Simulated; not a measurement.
# As3O2: a trial structure relaxed, part 2 of 4

The task: take a trial cell of As3O2 to zero force and stress.

DFT PBE, scalar-relativistic, plane waves, PAW. Earlier steps stand in the parts before.

### 3 A loose first relaxation

File input.yaml:

```yaml
crystal:
  lattice:
    - [3.89356924, 0.0, 0.0]
    - [-1.94678462, 3.37192987, 0.0]
    - [0.0, 0.0, 6.06790023]
  atoms:
    - { symbol: As, position: [0.24999999, 0.24999999, 0.0] }
    - { symbol: As, position: [0.75000001, 0.0, 0.0] }
    - { symbol: As, position: [0.0, 0.75000001, 0.0] }
    - { symbol: O, position: [0.33333333, 0.66666667, 0.25] }
    - { symbol: O, position: [0.66666667, 0.33333333, 0.75] }
basis:
  ecutwfc: 420
kpoints:
  mp_grid: { grid: [6, 6, 4] }
hamiltonian:
  xc: pbe
scf:
  occupations: { method: gaussian, width: 0.1 }
  lower_state_search: "off"
output:
  forces: true
  stress: true
  eigenvalues: true
relax:
  adjacent_minimum: "off"
  f_tol: 0.04
  max_steps: 70
  cell: { stress_tol: 0.4 }
```

On the command line:

```
$ dft run input.yaml --threads 1 --pin off --max-ram 2560MiB --backend cpu --events-out ev --progress --plain --runs-dir out
```

Standard output:

```text
Warning: RAYON_NUM_THREADS=1 ignored (pool sized by the plan → 1); use --threads N
Engine: dft, aarch64-unknown-linux-gnu
Pseudopotentials: kind: paw
Pseudopotential: As, paw, valence charge 15, recommended cutoff 420 eV (normal), As.paw
Pseudopotential: O, paw, valence charge 6, recommended cutoff 420 eV (normal), O.paw
Functional definition: PBE
  parameter kappa = 0.804
  parameter beta = 0.06672455060314922
  exchange = pbe_x(kappa = kappa, mu = beta*pi^2/3)
  correlation = pbe_c(beta = beta)
Crystal: 5 atoms, lattice volume = 79.665 Å³
Basis set: ecut = 420 eV, 1533 PW (Γ), exchange–correlation on 54×54×90 points (8 copies of the dense FFT grid, shifted against one another)
Bands: 35, of which v1, the nominal top of the filled ones, is band 29 counted from 1 (28 counted from 0)
Symmetry: 6 space group operations
Space group: P321 (ITA 150), of the structure as read, at distance tolerance 4.3e-5 Å
k-points: 24 of 144 (time reversal used)
Non-local potential: As, projectors of the file, l = 0: 2, l = 1: 2, l = 2: 3, l = 3: 1
Non-local potential: O, projectors of the file, l = 0: 2, l = 1: 2, l = 2: 1
PAW form: soft (Blöchl's): semilocal exchange-correlation on the pseudo side does not see the compensation charge
PAW one-centre angular grid: As, 590 points (default); XC on 64 Gauss nodes
PAW one-centre angular grid: O, 110 points (default); XC on 64 Gauss nodes
Initial density: superposition of atomic densities (neutral atoms: chi_scale 0, normalization atom), corrected by the library's trained network
Initial wavefunctions: pseudopotential atomic-orbital guess
Functional: x = pbe(κ = 0.804, μ = 0.2195149727645171), c = pbe(β = 0.06672455060314922)
SCF iter   1: F=—  HF=-15670.848377 eV  |F-HF|=—  |Δ(HF+E_count)|=         —  Δρ=3.40e-2  dr2=1.25e0  ethr=1.77e-3  ⟨swp⟩=7.1  Hψ=4352  notcnv=0  defer=3
preconditioner: auto → LDOS  [insulator: Δε(μ)=0.188 eV  Ē_g=13.095 eV  σ=0.100 eV  W_gap=0.57  n_scr=22 (ndim 8)  ℏωp=21.6 eV  f_vac=0.312  D(μ)=1.74/eV (n_scr^D=8)  ε∞_Penn≈3.7  β→1.0]
SCF iter   2: F=—  HF=-15670.685643 eV  |F-HF|=—  |Δ(HF+E_count)|=   1.63e-1  Δρ=1.34e-2  dr2=1.35e-1  ethr=1.77e-3  ⟨swp⟩=3.2  Hψ=1549  notcnv=0  defer=39
SCF iter   3: F=—  HF=-15670.666565 eV  |F-HF|=—  |Δ(HF+E_count)|=   1.91e-2  Δρ=8.03e-3  dr2=8.80e-2  ethr=2.37e-4  ⟨swp⟩=2.9  Hψ=1677  notcnv=0  defer=39
SCF iter   4: F=—  HF=-15670.651375 eV  |F-HF|=—  |Δ(HF+E_count)|=   1.52e-2  Δρ=2.68e-3  dr2=9.57e-3  ethr=1.54e-4  ⟨swp⟩=2.2  Hψ=1251  notcnv=0  defer=37
SCF iter   5: F=—  HF=-15670.649164 eV  |F-HF|=—  |Δ(HF+E_count)|=   2.21e-3  Δρ=9.05e-4  dr2=1.07e-3  ethr=1.68e-5  ⟨swp⟩=2.7  Hψ=1585  notcnv=0  defer=37
SCF iter   6: F=—  HF=-15670.648965 eV  |F-HF|=—  |Δ(HF+E_count)|=   2.00e-4  Δρ=1.51e-4  dr2=1.78e-5  ethr=1.88e-6  ⟨swp⟩=2.4  Hψ=1002  notcnv=0  defer=37
SCF iter   7: F=—  HF=-15670.648968 eV  |F-HF|=—  |Δ(HF+E_count)|=   3.46e-6  Δρ=2.40e-5  dr2=5.86e-7  ethr=3.13e-8  ⟨swp⟩=2.5  Hψ=1551  notcnv=0  defer=37
SCF iter   8: F=-15670.648968 eV  HF=-15670.648968 eV  |F-HF|=3.11e-9  |Δ(HF+E_count)|=   1.32e-8  Δρ=2.74e-6  dr2=5.17e-9  ethr=1.75e-10  ⟨swp⟩=12.8  Hψ=3980  notcnv=0
SCF 1 converged in 8 iterations: F = -15670.648968 eV  dr2 = 5.17e-9
relax step   1: F+E_penalty+E_count = -15670.64896810 eV  Δ(F+E_penalty+E_count) = +0.000e0 eV  max|allowed force component| = 5.286e1 eV/Å  Δτ_max = 0.0000 Å  P = +130.744 GPa  Ω = 79.665 Å³  (8 SCF iters, dr2 threshold 1.00e-7 eV, accepted)
Crystal: 5 atoms, lattice volume = 87.727 Å³
Basis set: ecut = 420 eV, 1725 PW (Γ), exchange–correlation on 54×54×90 points (8 copies of the dense FFT grid, shifted against one another)
Initial density: handed on by an earlier stage of this run
Initial wavefunctions: those handed on with the density
SCF iter   1: F=—  HF=-15691.389030 eV  |F-HF|=—  |Δ(HF+E_count)|=         —  Δρ=4.53e-2  dr2=3.15e0  ethr=3.10e-3  ⟨swp⟩=8.0  Hψ=4173  notcnv=0
preconditioner: auto → LDOS  [insulator: Δε(μ)=0.429 eV  Ē_g=12.157 eV  σ=0.100 eV  W_gap=0.68  n_scr=22 (ndim 8)  ℏωp=20.6 eV  f_vac=0.331  D(μ)=0.97/eV (n_scr^D=2)  ε∞_Penn≈3.9  β→1.0]
SCF iter   2: F=—  HF=-15691.349671 eV  |F-HF|=—  |Δ(HF+E_count)|=   3.94e-2  Δρ=3.71e-2  dr2=2.24e0  ethr=3.10e-3  ⟨swp⟩=4.8  Hψ=2237  notcnv=0  defer=39
SCF iter   3: F=—  HF=-15690.578423 eV  |F-HF|=—  |Δ(HF+E_count)|=   7.71e-1  Δρ=5.99e-3  dr2=5.02e-2  ethr=3.10e-3  ⟨swp⟩=4.4  Hψ=1836  notcnv=0  defer=39
SCF iter   4: F=—  HF=-15690.572562 eV  |F-HF|=—  |Δ(HF+E_count)|=   5.86e-3  Δρ=1.26e-3  dr2=1.74e-3  ethr=8.81e-5  ⟨swp⟩=2.0  Hψ=1446  notcnv=0  defer=39
SCF iter   5: F=—  HF=-15690.572836 eV  |F-HF|=—  |Δ(HF+E_count)|=   2.74e-4  Δρ=3.05e-4  dr2=5.79e-5  ethr=3.06e-6  ⟨swp⟩=2.0  Hψ=1089  notcnv=0  defer=39
SCF iter   6: F=—  HF=-15690.572847 eV  |F-HF|=—  |Δ(HF+E_count)|=   1.09e-5  Δρ=6.05e-5  dr2=1.56e-6  ethr=1.02e-7  ⟨swp⟩=2.2  Hψ=1528  notcnv=0  defer=39
SCF iter   7: F=-15690.572850 eV  HF=-15690.572849 eV  |F-HF|=4.79e-8  |Δ(HF+E_count)|=   2.83e-6  Δρ=1.04e-5  dr2=5.58e-8  ethr=8.77e-10  ⟨swp⟩=12.9  Hψ=4513  notcnv=0
SCF 2 converged in 7 iterations: F = -15690.572850 eV  dr2 = 5.58e-8
relax step   2: F+E_penalty+E_count = -15690.57284952 eV  Δ(F+E_penalty+E_count) = -1.992e1 eV  max|allowed force component| = 9.672e0 eV/Å  Δτ_max = 0.1789 Å  P = +44.544 GPa  Ω = 87.727 Å³  energy of the carried Pulay correction = -1.771e-2 eV  (7 SCF iters, dr2 threshold 5.00e-7 eV, accepted)
Crystal: 5 atoms, lattice volume = 94.134 Å³
Basis set: ecut = 420 eV, 1861 PW (Γ), exchange–correlation on 54×54×90 points (8 copies of the dense FFT grid, shifted against one another)
iter 1 solved again at ethr=2.86e-4 eV; its pass at ethr=3.10e-3 eV (dr2=1.63e-1 eV) is discarded
SCF iter   1: F=—  HF=-15693.651994 eV  |F-HF|=—  |Δ(HF+E_count)|=         —  Δρ=8.81e-3  dr2=1.63e-1  ethr=2.86e-4  ⟨swp⟩=1.2  Hψ=5306  notcnv=0
preconditioner: auto → LDOS  [insulator: Δε(μ)=0.328 eV  Ē_g=11.559 eV  σ=0.100 eV  W_gap=0.83  n_scr=22 (ndim 8)  ℏωp=19.9 eV  f_vac=0.322  D(μ)=1.32/eV (n_scr^D=2)  ε∞_Penn≈4.0  β→1.0]
SCF iter   2: F=—  HF=-15693.646316 eV  |F-HF|=—  |Δ(HF+E_count)|=   5.68e-3  Δρ=7.33e-3  dr2=9.91e-2  ethr=2.86e-4  ⟨swp⟩=3.2  Hψ=1869  notcnv=0  defer=2
SCF iter   3: F=—  HF=-15693.616504 eV  |F-HF|=—  |Δ(HF+E_count)|=   2.98e-2  Δρ=1.28e-3  dr2=2.44e-3  ethr=1.74e-4  ⟨swp⟩=3.5  Hψ=1782  notcnv=0  defer=30
SCF iter   4: F=—  HF=-15693.616181 eV  |F-HF|=—  |Δ(HF+E_count)|=   3.23e-4  Δρ=2.67e-4  dr2=6.10e-5  ethr=4.28e-6  ⟨swp⟩=2.1  Hψ=1164  notcnv=0  defer=30
SCF iter   5: F=—  HF=-15693.616147 eV  |F-HF|=—  |Δ(HF+E_count)|=   3.38e-5  Δρ=4.23e-5  dr2=9.93e-7  ethr=1.07e-7  ⟨swp⟩=2.0  Hψ=1103  notcnv=0  defer=30
SCF iter   6: F=-15693.616148 eV  HF=-15693.616148 eV  |F-HF|=8.75e-8  |Δ(HF+E_count)|=   1.45e-6  Δρ=1.24e-5  dr2=7.88e-8  ethr=8.77e-10  ⟨swp⟩=10.6  Hψ=4658  notcnv=0
SCF 3 converged in 6 iterations: F = -15693.616148 eV  dr2 = 7.88e-8
relax step   3: F+E_penalty+E_count = -15693.61614824 eV  Δ(F+E_penalty+E_count) = -3.043e0 eV  max|allowed force component| = 5.936e0 eV/Å  Δτ_max = 0.0233 Å  P = +25.102 GPa  Ω = 94.134 Å³  energy of the carried Pulay correction = -3.062e-2 eV  (6 SCF iters, dr2 threshold 5.00e-7 eV, accepted)
[... from here on, the SCF cycles and remarks between the steps are left out ...]
relax step   4: F+E_penalty+E_count = -15695.66086195 eV  Δ(F+E_penalty+E_count) = -2.045e0 eV  max|allowed force component| = 3.009e0 eV/Å  Δτ_max = 0.0464 Å  P = +9.534 GPa  Ω = 101.709 Å³  energy of the carried Pulay correction = -4.472e-2 eV  (7 SCF iters, dr2 threshold 5.00e-7 eV, accepted)
relax step   5: F+E_penalty+E_count = -15696.55342315 eV  Δ(F+E_penalty+E_count) = -8.926e-1 eV  max|allowed force component| = 1.201e0 eV/Å  Δτ_max = 0.0704 Å  P = +5.082 GPa  Ω = 103.106 Å³  energy of the carried Pulay correction = -4.720e-2 eV  (6 SCF iters, dr2 threshold 5.00e-7 eV, accepted)
relax step   6: F+E_penalty+E_count = -15696.87257599 eV  Δ(F+E_penalty+E_count) = -3.192e-1 eV  max|allowed force component| = 7.811e-1 eV/Å  Δτ_max = 0.1644 Å  P = -2.286 GPa  Ω = 101.935 Å³  energy of the carried Pulay correction = -4.513e-2 eV  (6 SCF iters, dr2 threshold 5.00e-7 eV, accepted)
relax step   7: F+E_penalty+E_count = -15696.97960555 eV  Δ(F+E_penalty+E_count) = -1.070e-1 eV  max|allowed force component| = 4.903e-1 eV/Å  Δτ_max = 0.0669 Å  P = -1.461 GPa  Ω = 97.208 Å³  energy of the carried Pulay correction = -3.649e-2 eV  (6 SCF iters, dr2 threshold 5.00e-7 eV, accepted)
relax step   8: F+E_penalty+E_count = -15697.04280548 eV  Δ(F+E_penalty+E_count) = -6.320e-2 eV  max|allowed force component| = 1.856e-1 eV/Å  Δτ_max = 0.0711 Å  P = +1.366 GPa  Ω = 94.573 Å³  energy of the carried Pulay correction = -3.147e-2 eV  (7 SCF iters, dr2 threshold 5.00e-7 eV, accepted)
relax step   9: F+E_penalty+E_count = -15697.07096233 eV  Δ(F+E_penalty+E_count) = -2.816e-2 eV  max|allowed force component| = 6.340e-2 eV/Å  Δτ_max = 0.0469 Å  P = -0.316 GPa  Ω = 93.059 Å³  energy of the carried Pulay correction = -2.852e-2 eV  (7 SCF iters, dr2 threshold 5.00e-7 eV, accepted)
relax step  10: F+E_penalty+E_count = -15697.08806171 eV  Δ(F+E_penalty+E_count) = -1.710e-2 eV  max|allowed force component| = 3.006e-1 eV/Å  Δτ_max = 0.0992 Å  P = +0.468 GPa  Ω = 87.850 Å³  energy of the carried Pulay correction = -1.797e-2 eV  (6 SCF iters, dr2 threshold 5.00e-7 eV, accepted)
relax step  11: F+E_penalty+E_count = -15697.09406325 eV  Δ(F+E_penalty+E_count) = -6.002e-3 eV  max|allowed force component| = 5.382e-2 eV/Å  Δτ_max = 0.0135 Å  P = +0.536 GPa  Ω = 87.781 Å³  energy of the carried Pulay correction = -1.783e-2 eV  (5 SCF iters, dr2 threshold 5.00e-7 eV, accepted)
relax step  12: F+E_penalty+E_count = -15697.09575120 eV  Δ(F+E_penalty+E_count) = -1.688e-3 eV  max|allowed force component| = 3.428e-3 eV/Å  Δτ_max = 0.0088 Å  P = +0.005 GPa  Ω = 88.232 Å³  energy of the carried Pulay correction = -1.877e-2 eV  (5 SCF iters, dr2 threshold 5.00e-7 eV, accepted)
relax step  13: F+E_penalty+E_count = -15697.64957829 eV  Δ(F+E_penalty+E_count) = -5.538e-1 eV  max|allowed force component| = 3.597e-2 eV/Å  Δτ_max = 0.0000 Å  P = +6.244 GPa  Ω = 88.232 Å³  stress off target by 9.09e0 GPa  SCF on the basis re-selected at this cell (its energy is not comparable with the rows above)  (7 SCF iters)
relax step  14: F+E_penalty+E_count = -15697.85291077 eV  Δ(F+E_penalty+E_count) = -2.033e-1 eV  max|allowed force component| = 5.611e-2 eV/Å  Δτ_max = 0.0419 Å  P = +2.508 GPa  Ω = 92.749 Å³  energy of the carried Pulay correction = -9.950e-3 eV  (6 SCF iters, dr2 threshold 5.00e-7 eV, accepted)
relax step  15: F+E_penalty+E_count = -15697.88950980 eV  Δ(F+E_penalty+E_count) = -3.660e-2 eV  max|allowed force component| = 5.697e-2 eV/Å  Δτ_max = 0.0802 Å  P = +0.341 GPa  Ω = 99.981 Å³  energy of the carried Pulay correction = -3.502e-2 eV  (6 SCF iters, dr2 threshold 5.00e-7 eV, accepted)
relax step  16: F+E_penalty+E_count = -15697.90340695 eV  Δ(F+E_penalty+E_count) = -1.390e-2 eV  max|allowed force component| = 6.615e-2 eV/Å  Δτ_max = 0.0490 Å  P = +0.099 GPa  Ω = 98.746 Å³  energy of the carried Pulay correction = -3.028e-2 eV  (5 SCF iters, dr2 threshold 5.00e-7 eV, accepted)
relax step  17: F+E_penalty+E_count = -15697.90515265 eV  Δ(F+E_penalty+E_count) = -1.746e-3 eV  max|allowed force component| = 1.898e-2 eV/Å  Δτ_max = 0.0269 Å  P = -0.067 GPa  Ω = 99.022 Å³  energy of the carried Pulay correction = -3.141e-2 eV  (5 SCF iters, dr2 threshold 2.73e-7 eV, accepted)
Basis set: ecut = 420 eV, 2001 PW (Γ), exchange–correlation on 72×72×64 points (8 copies of the dense FFT grid, shifted against one another)
iter 1 solved again at ethr=5.16e-7 eV; its pass at ethr=3.10e-3 eV (dr2=2.94e-4 eV) is discarded
SCF iter   1: F=—  HF=-15697.947302 eV  |F-HF|=—  |Δ(HF+E_count)|=         —  Δρ=1.13e-3  dr2=2.61e-4  ethr=5.16e-7  ⟨swp⟩=2.1  Hψ=5132  notcnv=0
preconditioner: auto → LDOS  [metal: Δε(μ)=0.068 eV  Ē_g=10.310 eV  σ=0.100 eV  W_gap=0.37  n_scr=20 (ndim 8)  ℏωp=19.4 eV  f_vac=0.167  D(μ)=1.45/eV (n_scr^D=8)  β→1.0]
SCF iter   2: F=—  HF=-15697.948290 eV  |F-HF|=—  |Δ(HF+E_count)|=   9.88e-4  Δρ=7.08e-4  dr2=4.26e-4  ethr=4.59e-7  ⟨swp⟩=2.0  Hψ=1167  notcnv=0
SCF iter   3: F=—  HF=-15697.948210 eV  |F-HF|=—  |Δ(HF+E_count)|=   7.96e-5  Δρ=9.43e-5  dr2=4.46e-6  ethr=4.59e-7  ⟨swp⟩=2.0  Hψ=1166  notcnv=0
SCF iter   4: F=—  HF=-15697.948245 eV  |F-HF|=—  |Δ(HF+E_count)|=   3.45e-5  Δρ=2.02e-5  dr2=5.47e-7  ethr=7.82e-9  ⟨swp⟩=2.1  Hψ=1153  notcnv=0
SCF iter   5: F=—  HF=-15697.948245 eV  |F-HF|=—  |Δ(HF+E_count)|=   7.86e-8  Δρ=3.28e-6  dr2=6.20e-9  ethr=9.60e-10  ⟨swp⟩=2.0  Hψ=1084  notcnv=0
SCF iter   6: F=-15697.948245 eV  HF=-15697.948245 eV  |F-HF|=6.18e-11  |Δ(HF+E_count)|=   5.34e-9  Δρ=5.61e-7  dr2=1.36e-10  ethr=5.61e-12  ⟨swp⟩=4.1  Hψ=2964  notcnv=0
SCF 18 converged in 6 iterations: F = -15697.948245 eV  dr2 = 1.36e-10
relax step  18: F+E_penalty+E_count = -15697.94824469 eV  Δ(F+E_penalty+E_count) = -4.309e-2 eV  max|allowed force component| = 2.179e-2 eV/Å  Δτ_max = 0.0000 Å  P = +0.186 GPa  Ω = 99.022 Å³  stress off target by 3.48e-1 GPa  SCF on the basis re-selected at this cell (its energy is not comparable with the rows above)  (6 SCF iters)
basis re-selected at this cell: Δ(F+E_penalty+E_count) = -4.309e-2 eV, ΔP = +0.253 GPa vs the last step (what re-selecting the basis moved, of the pressure what is left beyond the Pulay correction that the steps carried, after the strain that the cell walked since its last selection, with what the two solves' SCF thresholds leave and, on support functions, any second-order correction that the steps lacked; it is no measure of the basis error at this ecutwfc). The dense FFT grid was sized anew with the basis: this SCF ran on 36×36×32 points, the steps before it on 32×32×32, so part of this shift can come from that change (see relax.cell in the input reference). This SCF's stress stands 3.48e-1 GPa from its target on what of the cell is left free (relax.cell.stress_tol is 4.00e-1 GPa) and its largest allowed force component is 2.18e-2 eV/Å (relax.f_tol is 4.00e-2 eV/Å): within both
SCF converged after 6 iterations
Free energy (F): -15697.948245 eV
Harris-Foulkes:  -15697.948245 eV  (|F-HF|=6.18e-11)
Internal energy: -15697.941015 eV  (E = F + TS)
E sigma→0 (E₀):  -15697.944630 eV
Entropy (-TS):   -0.007229 eV (-1.446 meV/atom)
Fermi energy:    6.093141 eV
--- Per-component energies (eV) ---
  E_band       = -906.223305
  E_kinetic    = 650.077233
  E_local      = -7301.528198  (includes V_loc(G=0)·N_el)
  E_nonlocal   = -1915.035525
  E_hartree    = 3726.203582
  E_xc         = -382.641713
  E_vxc        = -422.187953  (∫ρ·V_xc dr)
  E_paw        = -5817.776988  (= ΣΔE_a)
  E_vpaw       = 630.039666  (= ΣTr[D̂ρ^β])
  E_aug_tail   = 0.004675  (compensation charges beyond the density's cutoff)
  E_ewald      = -4657.244081
  E_smearing   = -0.007229  (= −TS)
  E_closure    = -0.000000  (closes the sum)
  Σ components = -15697.948245   (vs F -15697.948245, Δ=0.00e0)
--- Forces (eV/Å), atoms counted from 1 ---
  atom   1  As    -0.00271565    -0.00470364     0.00000000
  atom   2  As     0.00543129     0.00000000    -0.00000000
  atom   3  As    -0.00271565     0.00470364     0.00000000
  atom   4  O      0.00000000    -0.00000000     0.02179135
  atom   5  O     -0.00000000    -0.00000000    -0.02179135
  max |Σ_I F_I| component: 7.29e-17 eV/Å
--- Stress (GPa, compression-positive) ---
        0.347674       0.000000      -0.000000
        0.000000       0.347674       0.000000
       -0.000000       0.000000      -0.136678
  P = ⅓ Tr σ = 0.1862 GPa (1.862 kbar)
--- Band table (eV; the first three rows and the last of 24) ---
  k-point 0: bands = ["-29.8934", "-29.8849", "-29.8849", "-29.8656", "-29.8509", "-29.8509", "-29.8394", "-29.8119", "-29.8119", "-29.7751", "-29.7689", "-29.7689", "-29.7630", "-29.7630", "-29.7580", "-12.3076", "-11.4502", "-5.3128", "-2.6924", "-2.6924", "0.6864", "1.3593", "1.3593", "3.1401", "3.3613", "4.2754", "4.2754", "5.5725", "5.5725", "6.9039", "10.0371", "10.3611", "10.3611", "13.1945", "13.6647"]
  k-point 1: bands = ["-29.8934", "-29.8849", "-29.8849", "-29.8655", "-29.8509", "-29.8509", "-29.8394", "-29.8119", "-29.8118", "-29.7751", "-29.7689", "-29.7689", "-29.7630", "-29.7630", "-29.7580", "-12.2178", "-11.5072", "-5.4635", "-2.6198", "-2.6150", "0.2036", "1.3166", "1.3997", "3.4145", "3.8492", "4.1351", "4.2439", "5.4019", "5.6098", "7.1818", "9.0071", "10.5022", "10.5484", "13.4466", "13.7927"]
  k-point 2: bands = ["-29.8935", "-29.8849", "-29.8849", "-29.8655", "-29.8509", "-29.8509", "-29.8394", "-29.8118", "-29.8118", "-29.7750", "-29.7689", "-29.7689", "-29.7630", "-29.7630", "-29.7580", "-12.1040", "-11.5885", "-5.6052", "-2.5375", "-2.5375", "-0.1692", "1.3356", "1.3356", "3.7731", "3.7731", "4.2764", "4.3820", "5.3993", "5.3993", "7.5658", "8.3337", "10.6675", "10.6675", "13.5723", "13.5723"]
  k-point 23: bands = ["-29.9058", "-29.9058", "-29.8658", "-29.8643", "-29.8481", "-29.8481", "-29.8216", "-29.8216", "-29.8108", "-29.7797", "-29.7797", "-29.7778", "-29.7611", "-29.7496", "-29.7496", "-11.7861", "-11.7861", "-4.7371", "-4.7371", "-3.6609", "1.7815", "1.8606", "1.8606", "3.8184", "4.0935", "4.0935", "5.6502", "5.6502", "6.1399", "8.2769", "8.8006", "8.8006", "11.4383", "11.5047", "11.5047"]
--- Relaxed structure (16 steps of the walk, 16 accepted, 2 SCFs on fresh bases) ---
  F+E_penalty+E_count = -15697.94824469 eV   max|allowed force component| = 2.179e-2 eV/Å   (the final SCF, on the basis selected at the relaxed cell)
  cell:  # Å, volume = 99.0216 Å³
    - [5.036545872462758, 4.8796813544515066e-33, 1.8166393200940675e-17]
    - [-2.518272936231379, 4.361776672878408, -9.083196600470335e-18]
    - [2.8311262684804434e-17, 7.35959724010004e-33, 4.50747887548555]
  atoms:
    - { symbol: As, position: [0.4006726350572084, 0.4006726350572085, 6.311525199125701e-18] }
    - { symbol: As, position: [0.5993273649427914, 1.5433803863290823e-19, -1.227998803857708e-17] }
    - { symbol: As, position: [1.1102230246251565e-16, 0.5993273649427916, 6.311525199125702e-18] }
    - { symbol: O, position: [0.3333333333333334, 0.6666666666666667, 0.3210521216918573] }
    - { symbol: O, position: [0.6666666666666666, 0.33333333333333337, 0.6789478783081427] }
```

Wall time 4.2 min (1 thread of Arm Neoverse N1, shared host); peak memory 0.35 GiB.

The steps of the relaxation:

```csv
step,E - E(step 1) (eV/cell),largest force component (eV/Å),pressure (GPa),volume (Å³)
1,0.0000,52.8628,130.74,79.66
2,-19.9239,9.6719,44.54,87.73
3,-22.9672,5.9357,25.10,94.13
4,-25.0119,3.0095,9.53,101.71
5,-25.9045,1.2006,5.08,103.11
6,-26.2236,0.7811,-2.29,101.93
7,-26.3306,0.4903,-1.46,97.21
8,-26.3938,0.1856,1.37,94.57
9,-26.4220,0.0634,-0.32,93.06
10,-26.4391,0.3006,0.47,87.85
11,-26.4451,0.0538,0.54,87.78
12,-26.4468,0.0034,0.00,88.23
13,-27.0006,0.0360,6.24,88.23
14,-27.2039,0.0561,2.51,92.75
15,-27.2405,0.0570,0.34,99.98
16,-27.2544,0.0661,0.10,98.75
17,-27.2562,0.0190,-0.07,99.02
18,-27.2993,0.0218,0.19,99.02
```

Step 1 is the start. Steps 13, 18 each repeat the geometry before them on a plane-wave basis chosen anew, so the energy can jump there without any move.

|  | before | after | change |
| --- | --- | --- | --- |
| a (Å) | 3.894 | 5.037 | +29.4 % |
| b (Å) | 3.894 | 5.037 | +29.4 % |
| c (Å) | 6.068 | 4.507 | -25.7 % |
| volume (Å³/atom) | 15.93 | 19.80 | +24.3 % |
| shortest distance (Å) | 1.686 | 2.111 | +25.2 % |
| space group (0.01 Å) | P321 | P321 | same |

The end holds layers, chains or molecules that no bond joins, and this functional has no dispersion term, so the space between them comes out too large.

Forces and stress were held to the start's 6 operations: a distortion of lower symmetry was not tested.

(Continued in part 3 of 4.)
